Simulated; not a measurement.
# CoPb3: a scan of the volume, part 3 of 4

This session on CoPb3 sets out to follow energy and moments against volume.

DFT PBEsol, scalar-relativistic, plane waves, PAW.

## 7. V/V0 = 1.1, start: antiferromagnetic, doubled cell, propagation vector (0, 0, 1/2)

The input, input.yaml:

```yaml
crystal:
  lattice:
    - [4.7556300015, 0.0, 0.0]
    - [0.0, 4.7556300015, 0.0]
    - [0.0, 0.0, 9.5112600031]
  atoms:
    - { symbol: Pb, position: [1.0, 0.5, 0.25] }
    - { symbol: Pb, position: [0.5, 0.0, 0.25] }
    - { symbol: Pb, position: [0.5, 0.5, 1.0] }
    - { symbol: Co, position: [0.0, 1.0, 1.0], spin: 2.0 }
    - { symbol: Pb, position: [1.0, 0.5, 0.75] }
    - { symbol: Pb, position: [0.5, 0.0, 0.75] }
    - { symbol: Pb, position: [0.5, 0.5, 0.5] }
    - { symbol: Co, position: [0.0, 1.0, 0.5], spin: -2.0 }
basis:
  ecutwfc: 420
kpoints:
  mp_grid: { grid: [10, 10, 5] }
hamiltonian:
  xc: pbesol
scf:
  occupations: { method: gaussian, width: 0.1 }
  lower_state_search: "off"
output:
  forces: true
  stress: true
  eigenvalues: true
  populations: true
magnetization:
  spin_polarized: true
```

Run with:

```sh
> dft run input.yaml --threads 1 --pin off --max-ram 2560MiB --backend cpu --events-out ev --progress --plain --runs-dir out
```

Log:

```text
Warning: RAYON_NUM_THREADS=1 ignored (pool sized by the plan → 1); use --threads N
Engine: dft, x86_64-unknown-linux-gnu
Pseudopotentials: kind: paw
Pseudopotential: Pb, paw, valence charge 14, recommended cutoff 420 eV (normal), Pb.paw
Pseudopotential: Co, paw, valence charge 17, recommended cutoff 420 eV (normal), Co.paw
Functional definition: PBEsol
  exchange = pbesol_x
  correlation = pbesol_c
Crystal: 8 atoms, lattice volume = 215.107 Å³
Basis set: ecut = 420 eV, 4191 PW (Γ), exchange–correlation on 64×64×128 points (8 copies of the dense FFT grid, shifted against one another)
Bands: 74, of which v1, the nominal top of the filled ones, is band 59 counted from 1 (58 counted from 0)
Symmetry: 16 space group operations
Space group: P4/mmm (ITA 123), of the structure as read, at distance tolerance 6.0e-5 Å
Magnetic group: BNS 123.348 (UNI 1008), of the structure as read, at distance tolerance 6.0e-5 Å
k-points: 63 of 500
Non-local potential: Pb, projectors of the file, l = 0: 2, l = 1: 2, l = 2: 2, l = 3: 2
Non-local potential: Co, projectors of the file, l = 0: 3, l = 1: 2, l = 2: 3, l = 3: 1
PAW form: soft (Blöchl's): semilocal exchange-correlation on the pseudo side does not see the compensation charge
PAW frozen core: Pb, regenerated for the run's functional, and the local potential with it (the file was generated under x = pbe(κ = 0.804, μ = 0.2195149727645171), c = pbe(β = 0.06672455060314922))
PAW frozen core: Co, regenerated for the run's functional, and the local potential with it (the file was generated under x = pbe(κ = 0.804, μ = 0.2195149727645171), c = pbe(β = 0.06672455060314922))
PAW one-centre angular grid: Pb, 590 points (default); XC on 64 Gauss nodes
PAW one-centre angular grid: Co, 590 points (default); XC on 64 Gauss nodes
Initial density: superposition of atomic densities (chi_scale 0.1, normalization cell)
Starting moments: Σ|m| = 4 μB on 2 of 8 sites
Starting magnetic order: antiferromagnet; a translation exchanges its spin sublattices: spin-degenerate at every k-point
Initial wavefunctions: pseudopotential atomic-orbital guess
Functional: x = pbesol(κ = 0.804, μ = 0.12345679012345678), c = pbesol(β = 0.046)
SCF iter   1: F=—  HF=-80717.476522 eV  |F-HF|=—  |Δ(HF+E_count)|=         —  Δρ=1.27e-1 (↑1.27e-1 ↓1.27e-1)  dr2=9.58e1  dr2_m=1.01e1  M=0.000 μB ∫|m|=0.622 μB  β_m=0.30  ethr=3.10e-3  ⟨swp⟩=6.8  Hψ=19383  notcnv=0  defer=72
preconditioner: auto → Kerker (q_TF=auto, 2.468 Å⁻¹)  [metal: Δε(μ)=0.022 eV  Ē_g=14.019 eV  σ=0.100 eV  W_gap=0.12  n_scr=54 (ndim 8)  ℏωp=25.6 eV  f_vac=0.000  D(μ)=5.02/eV (n_scr^D=38)]
spin=Collinear: Kerker preconditioning applied to the charge; magnetization (m = ρ↑ − ρ↓) channel mixes plain (no charge-response kernel on spin).
SCF iter   2: F=—  HF=-80718.690409 eV  |F-HF|=—  |Δ(HF+E_count)|=    1.21e0  Δρ=1.66e-1 (↑1.66e-1 ↓1.66e-1)  dr2=1.55e2  dr2_m=9.16e0  M=0.000 μB ∫|m|=6.681 μB  β_m=1.00  ethr=3.10e-3  ⟨swp⟩=4.0  Hψ=10868  notcnv=0  defer=480
SCF iter   3: F=—  HF=-80709.282441 eV  |F-HF|=—  |Δ(HF+E_count)|=    9.41e0  Δρ=5.58e-2 (↑5.58e-2 ↓5.58e-2)  dr2=2.11e0  dr2_m=5.96e0  M=0.000 μB ∫|m|=3.723 μB  β_m=0.30  ethr=3.10e-3  ⟨swp⟩=3.1  Hψ=10409  notcnv=0  defer=391
SCF iter   4: F=—  HF=-80711.151821 eV  |F-HF|=—  |Δ(HF+E_count)|=    1.87e0  Δρ=4.05e-2 (↑4.05e-2 ↓4.05e-2)  dr2=1.89e1  dr2_m=3.52e-1  M=0.000 μB ∫|m|=5.953 μB  β_m=1.00  ethr=1.79e-3  ⟨swp⟩=3.1  Hψ=9952  notcnv=0  defer=448
SCF iter   5: F=—  HF=-80709.934512 eV  |F-HF|=—  |Δ(HF+E_count)|=    1.22e0  Δρ=3.34e-2 (↑3.34e-2 ↓3.34e-2)  dr2=6.45e-2  dr2_m=2.18e0  M=0.000 μB ∫|m|=4.403 μB  β_m=0.30  ethr=1.79e-3  ⟨swp⟩=3.0  Hψ=9600  notcnv=0  defer=407
SCF iter   6: F=—  HF=-80710.267658 eV  |F-HF|=—  |Δ(HF+E_count)|=   3.33e-1  Δρ=2.32e-2 (↑2.32e-2 ↓2.32e-2)  dr2=1.64e-1  dr2_m=1.02e0  M=0.000 μB ∫|m|=4.427 μB  β_m=0.30  ethr=5.47e-5  ⟨swp⟩=2.0  Hψ=8602  notcnv=0  defer=408
SCF iter   7: F=—  HF=-80710.431120 eV  |F-HF|=—  |Δ(HF+E_count)|=   1.63e-1  Δρ=2.23e-2 (↑2.23e-2 ↓2.23e-2)  dr2=7.40e-2  dr2_m=9.57e-1  M=0.000 μB ∫|m|=4.134 μB  β_m=0.30  ethr=5.47e-5  ⟨swp⟩=2.0  Hψ=7990  notcnv=0  defer=408
SCF iter   8: F=—  HF=-80710.529360 eV  |F-HF|=—  |Δ(HF+E_count)|=   9.82e-2  Δρ=1.39e-2 (↑1.39e-2 ↓1.39e-2)  dr2=8.67e-3  dr2_m=3.78e-1  M=0.000 μB ∫|m|=4.208 μB  β_m=1.00  ethr=5.47e-5  ⟨swp⟩=2.0  Hψ=8672  notcnv=0  defer=408
SCF iter   9: F=—  HF=-80710.652194 eV  |F-HF|=—  |Δ(HF+E_count)|=   1.23e-1  Δρ=1.04e-2 (↑1.04e-2 ↓1.04e-2)  dr2=4.43e-1  dr2_m=1.06e-1  M=0.000 μB ∫|m|=3.858 μB  β_m=0.30  ethr=7.35e-6  ⟨swp⟩=2.1  Hψ=8852  notcnv=0  defer=408
SCF iter  10: F=—  HF=-80710.661369 eV  |F-HF|=—  |Δ(HF+E_count)|=   9.18e-3  Δρ=8.71e-3 (↑8.71e-3 ↓8.71e-3)  dr2=3.59e-1  dr2_m=5.64e-2  M=0.000 μB ∫|m|=3.843 μB  β_m=0.30  ethr=7.35e-6  ⟨swp⟩=2.0  Hψ=5081  notcnv=0  defer=413
Mixer restart at iter 10: flushing history
spin-set hold released at iteration 10 (site moments contracting): the magnetisation degrees of freedom join the quasi-Newton model from the next iteration; the mixer history was flushed
SCF iter  11: F=—  HF=-80710.689043 eV  |F-HF|=—  |Δ(HF+E_count)|=   2.77e-2  Δρ=1.19e-2 (↑1.19e-2 ↓1.19e-2)  dr2=6.72e-1  dr2_m=7.96e-2  M=0.000 μB ∫|m|=4.312 μB  β_m=0.20  ethr=7.35e-6  ⟨swp⟩=2.7  Hψ=8780  notcnv=0  defer=420
SCF iter  12: F=—  HF=-80710.656023 eV  |F-HF|=—  |Δ(HF+E_count)|=   3.30e-2  Δρ=2.74e-3 (↑2.74e-3 ↓2.74e-3)  dr2=1.34e-2  dr2_m=4.95e-3  M=0.000 μB ∫|m|=4.010 μB  β_m=0.14  ethr=7.35e-6  ⟨swp⟩=2.0  Hψ=9462  notcnv=0  defer=423
SCF iter  13: F=—  HF=-80710.663905 eV  |F-HF|=—  |Δ(HF+E_count)|=   7.88e-3  Δρ=2.47e-3 (↑2.47e-3 ↓2.47e-3)  dr2=1.31e-2  dr2_m=3.42e-3  M=0.000 μB ∫|m|=4.065 μB  β_m=0.40  ethr=7.35e-6  ⟨swp⟩=2.0  Hψ=4818  notcnv=0  defer=423
SCF iter  14: F=—  HF=-80710.671470 eV  |F-HF|=—  |Δ(HF+E_count)|=   7.56e-3  Δρ=1.47e-3 (↑1.47e-3 ↓1.47e-3)  dr2=6.82e-3  dr2_m=1.36e-3  M=0.000 μB ∫|m|=4.069 μB  β_m=0.52  ethr=7.35e-6  ⟨swp⟩=2.0  Hψ=7936  notcnv=0  defer=423
SCF iter  15: F=—  HF=-80710.673167 eV  |F-HF|=—  |Δ(HF+E_count)|=   1.70e-3  Δρ=1.69e-4 (↑1.69e-4 ↓1.69e-4)  dr2=7.55e-5  dr2_m=2.97e-5  M=0.000 μB ∫|m|=4.053 μB  β_m=0.67  ethr=5.78e-6  ⟨swp⟩=2.0  Hψ=5193  notcnv=0  defer=419
SCF iter  16: F=—  HF=-80710.673432 eV  |F-HF|=—  |Δ(HF+E_count)|=   2.65e-4  Δρ=4.53e-4 (↑4.53e-4 ↓4.53e-4)  dr2=1.05e-3  dr2_m=1.21e-4  M=0.000 μB ∫|m|=4.042 μB  β_m=0.67  ethr=6.40e-8  ⟨swp⟩=2.0  Hψ=8487  notcnv=0  defer=419
SCF iter  17: F=—  HF=-80710.673390 eV  |F-HF|=—  |Δ(HF+E_count)|=   4.19e-5  Δρ=3.96e-5 (↑3.96e-5 ↓3.96e-5)  dr2=8.83e-6  dr2_m=6.57e-7  M=0.000 μB ∫|m|=4.050 μB  β_m=0.83  ethr=6.40e-8  ⟨swp⟩=2.0  Hψ=7976  notcnv=0  defer=419
SCF iter  18: F=—  HF=-80710.673391 eV  |F-HF|=—  |Δ(HF+E_count)|=   4.92e-7  Δρ=4.42e-5 (↑4.42e-5 ↓4.42e-5)  dr2=8.87e-6  dr2_m=1.35e-6  M=0.000 μB ∫|m|=4.053 μB  β_m=0.83  ethr=7.48e-9  ⟨swp⟩=2.0  Hψ=4950  notcnv=0  defer=419
SCF iter  19: F=—  HF=-80710.673391 eV  |F-HF|=—  |Δ(HF+E_count)|=   4.15e-8  Δρ=1.19e-5 (↑1.19e-5 ↓1.19e-5)  dr2=2.78e-7  dr2_m=1.54e-7  M=0.000 μB ∫|m|=4.052 μB  β_m=0.92  ethr=7.48e-9  ⟨swp⟩=2.0  Hψ=4655  notcnv=0  defer=419
SCF iter  20: F=—  HF=-80710.673391 eV  |F-HF|=—  |Δ(HF+E_count)|=   4.89e-7  Δρ=2.28e-5 (↑2.28e-5 ↓2.28e-5)  dr2=2.37e-6  dr2_m=3.15e-7  M=0.000 μB ∫|m|=4.051 μB  β_m=0.92  ethr=8.47e-11  ⟨swp⟩=12.3  Hψ=23005  notcnv=0
SCF iter  21: F=—  HF=-80710.673392 eV  |F-HF|=—  |Δ(HF+E_count)|=   4.96e-7  Δρ=2.29e-5 (↑2.29e-5 ↓2.29e-5)  dr2=2.41e-6  dr2_m=3.34e-7  M=0.000 μB ∫|m|=4.052 μB  β_m=0.94  ethr=2.36e-10  ⟨swp⟩=2.0  Hψ=8019  notcnv=0
SCF iter  22: F=—  HF=-80710.673392 eV  |F-HF|=—  |Δ(HF+E_count)|=   4.76e-7  Δρ=1.80e-5 (↑1.80e-5 ↓1.80e-5)  dr2=1.65e-6  dr2_m=2.43e-7  M=0.000 μB ∫|m|=4.052 μB  β_m=0.97  ethr=2.36e-10  ⟨swp⟩=2.0  Hψ=8022  notcnv=0
SCF iter  23: F=-80710.673392 eV  HF=-80710.673392 eV  |F-HF|=2.25e-8  |Δ(HF+E_count)|=   2.80e-7  Δρ=1.80e-6 (↑1.80e-6 ↓1.80e-6)  dr2=1.64e-8  dr2_m=1.29e-9  M=0.000 μB ∫|m|=4.052 μB  ethr=8.47e-11  ⟨swp⟩=4.0  Hψ=19198  notcnv=0
SCF 1 converged in 23 iterations: F = -80710.673392 eV  dr2 = 1.64e-8
SCF converged after 23 iterations
Magnetization: 0.0000 μB (59.0000 up, 59.0000 down)
Absolute magnetization: 4.0560 μB (∫|ρ↑−ρ↓|, with the PAW one-centre terms)
Spin contamination: 1.7820 ħ² per cell (⟨S²⟩ above its minimum at these occupations)
Per-site moments (μB) at R_I (Å): [(-7.413247881805686e-17, 1.3871295169358722), (-8.822701084687435e-17, 1.3871295169358722), (-0.022798181801783928, 1.3871295169358722), (1.8361336352882114, 1.3871295169358722), (7.637456324572167e-17, 1.3871295169358722), (9.046909527453915e-17, 1.3871295169358722), (0.022798181801783928, 1.3871295169358722), (-1.8361336352882114, 1.3871295169358722)]
Free energy (F): -80710.673392 eV
Harris-Foulkes:  -80710.673392 eV  (|F-HF|=2.25e-8)
Internal energy: -80710.621615 eV  (E = F + TS)
E sigma→0 (E₀):  -80710.647504 eV
Entropy (-TS):   -0.051777 eV (-6.472 meV/atom)
Fermi energy:    10.747009 eV
--- Per-component energies (eV) ---
  E_band       = -957.821400
  E_kinetic    = 2628.128943
  E_local      = -13825.097582  (includes V_loc(G=0)·N_el)
  E_nonlocal   = 3050.332493
  E_hartree    = 5698.805852
  E_xc         = -1618.163758
  E_vxc        = -1190.472734  (∫ρ·V_xc dr)
  E_paw        = -64517.982947  (= ΣΔE_a)
  E_vpaw       = -3018.337115  (= ΣTr[D̂ρ^β])
  E_aug_tail   = 0.000500  (compensation charges beyond the density's cutoff)
  E_ewald      = -12127.394655
  E_core_change = 0.749538  (= ΣΔE_core)
  E_smearing   = -0.051777  (= −TS)
  E_closure    = 0.000000  (closes the sum)
  Σ components = -80710.673392   (vs F -80710.673392, Δ=0.00e0)
--- Forces (eV/Å), atoms counted from 1 ---
  atom   1  Pb     0.00000000    -0.00000000    -0.00000000
  atom   2  Pb     0.00000000    -0.00000000    -0.00000000
  atom   3  Pb     0.00000000    -0.00000000     0.00000000
  atom   4  Co     0.00000000    -0.00000000     0.00000000
  atom   5  Pb     0.00000000     0.00000000     0.00000000
  atom   6  Pb     0.00000000    -0.00000000     0.00000000
  atom   7  Pb     0.00000000    -0.00000000     0.00000000
  atom   8  Co     0.00000000    -0.00000000     0.00000000
  max |Σ_I F_I| component: 4.01e-27 eV/Å
--- Stress (GPa, compression-positive) ---
       -4.497767       0.000000       0.000000
        0.000000      -4.497767       0.000000
        0.000000       0.000000      -4.322692
  P = ⅓ Tr σ = -4.4394 GPa (-44.394 kbar)
--- Band table (eV; the first three rows and the last of 126) ---
  k-point 0 ↑: bands = ["-84.3999", "-82.3909", "-47.9124", "-47.9124", "-47.7362", "-45.9044", "-45.9044", "-45.8414", "-6.3502", "-6.3502", "-6.3475", "-6.3344", "-6.3267", "-6.1998", "-6.1445", "-6.1398", "-6.1172", "-6.1023", "-6.1023", "-6.0734", "-6.0734", "-6.0577", "-6.0284", "-6.0038", "-5.9813", "-5.9738", "-5.9738", "-5.9589", "-5.9589", "-5.9359", "-5.9306", "-5.9298", "-5.8985", "-5.7987", "-5.7758", "-5.7758", "-5.7724", "-5.7723", "-0.7309", "0.4654", "1.5944", "4.4865", "4.4902", "4.7217", "8.0493", "8.0493", "8.0516", "8.4851", "8.4851", "8.5719", "8.9266", "9.1213", "9.5589", "9.6386", "9.6386", "10.0698", "10.6659", "10.7909", "10.8823", "10.8988", "10.8988", "11.0686", "11.0686", "11.9221", "12.5352", "13.6386", "13.6386", "13.6414", "14.8952", "14.8952", "14.9074", "15.7496", "15.7496", "15.9043"]
  k-point 1 ↑: bands = ["-84.3999", "-82.3908", "-47.9124", "-47.9124", "-47.7362", "-45.9044", "-45.9044", "-45.8414", "-6.3456", "-6.3379", "-6.3379", "-6.3288", "-6.3250", "-6.2198", "-6.1716", "-6.1716", "-6.1382", "-6.1366", "-6.1218", "-6.0463", "-6.0364", "-6.0117", "-6.0117", "-6.0018", "-5.9831", "-5.9744", "-5.9744", "-5.9480", "-5.9480", "-5.9435", "-5.9296", "-5.9292", "-5.8835", "-5.8053", "-5.7909", "-5.7909", "-5.7724", "-5.7723", "-0.6665", "0.2179", "1.9562", "4.1745", "4.5101", "4.6970", "8.0997", "8.0997", "8.2459", "8.4787", "8.4787", "8.5719", "8.9632", "9.0996", "9.4672", "9.4826", "9.4826", "10.0504", "10.6726", "10.6939", "10.6939", "10.7909", "11.1371", "11.5607", "11.5607", "12.1372", "12.5884", "13.4592", "13.5218", "13.5218", "14.4780", "14.7027", "14.7810", "14.7810", "15.5175", "15.5175"]
  k-point 2 ↑: bands = ["-84.3999", "-82.3908", "-47.9124", "-47.9124", "-47.7362", "-45.9044", "-45.9044", "-45.8414", "-6.3406", "-6.3342", "-6.3018", "-6.3018", "-6.2986", "-6.2601", "-6.2446", "-6.2446", "-6.1339", "-6.1281", "-6.1144", "-6.0810", "-5.9986", "-5.9973", "-5.9873", "-5.9823", "-5.9823", "-5.9764", "-5.9764", "-5.9652", "-5.9291", "-5.9287", "-5.8957", "-5.8957", "-5.8530", "-5.8337", "-5.8337", "-5.8244", "-5.7724", "-5.7724", "-0.4755", "-0.1673", "2.6702", "3.4686", "4.5641", "4.6354", "8.2070", "8.2070", "8.4562", "8.4562", "8.5719", "8.6019", "8.9670", "9.0264", "9.2477", "9.2477", "9.3447", "10.0152", "10.6130", "10.6130", "10.6756", "10.7909", "11.8792", "12.2928", "12.2928", "12.5532", "12.7469", "13.0430", "13.0430", "13.1155", "13.4602", "13.7011", "14.7970", "14.7970", "15.1020", "15.1020"]
  k-point 62 ↓: bands = ["-84.4000", "-82.3909", "-47.9124", "-47.9124", "-47.7362", "-45.9044", "-45.9044", "-45.8414", "-6.2217", "-6.2217", "-6.2176", "-6.2094", "-6.2094", "-6.1913", "-6.1608", "-6.1608", "-6.1420", "-6.1391", "-6.1369", "-6.1369", "-6.1175", "-6.0992", "-6.0278", "-6.0038", "-5.9921", "-5.9921", "-5.9826", "-5.9826", "-5.9722", "-5.9490", "-5.9228", "-5.9218", "-5.8824", "-5.8622", "-5.8622", "-5.8411", "-5.8330", "-5.8330", "2.1193", "2.3746", "2.3919", "2.3919", "2.5499", "2.5499", "6.6770", "6.9591", "7.0811", "8.0117", "8.0117", "8.0301", "8.5893", "8.5893", "8.7591", "9.1722", "9.2298", "9.5146", "9.5146", "10.3947", "10.5729", "10.9042", "10.9042", "10.9054", "11.0161", "11.8801", "13.8333", "14.7134", "14.7134", "15.3468", "16.1356", "16.1356", "17.0922", "17.1625", "17.2104", "17.7308"]
--- Löwdin populations: 8 sites ---
  site symbol       q [e]    m [muB]
     0     Pb     14.0830    -0.0000
     1     Pb     14.0830    -0.0000
     2     Pb     14.1019    -0.0467
     3     Co     16.5006     1.8451
     4     Pb     14.0830    -0.0000
     5     Pb     14.0830    -0.0000
     6     Pb     14.1019     0.0467
     7     Co     16.5006    -1.8451
  spilling = 0.003926 (of n_electrons = 118.000000)
```

Run time: 68 s. Hardware: 1 thread of Intel Xeon 6975P-C (Granite Rapids), shared host; peak memory 1.3 GiB.

This run gives -10088.8309 eV/atom at zero smearing, pressure -4.44 GPa and no gap on the mesh. Site moments in spheres: Co +1.84, Co -1.84 μB; cell moment 0.00 μB.

(Part 3 of 4 ends here.)
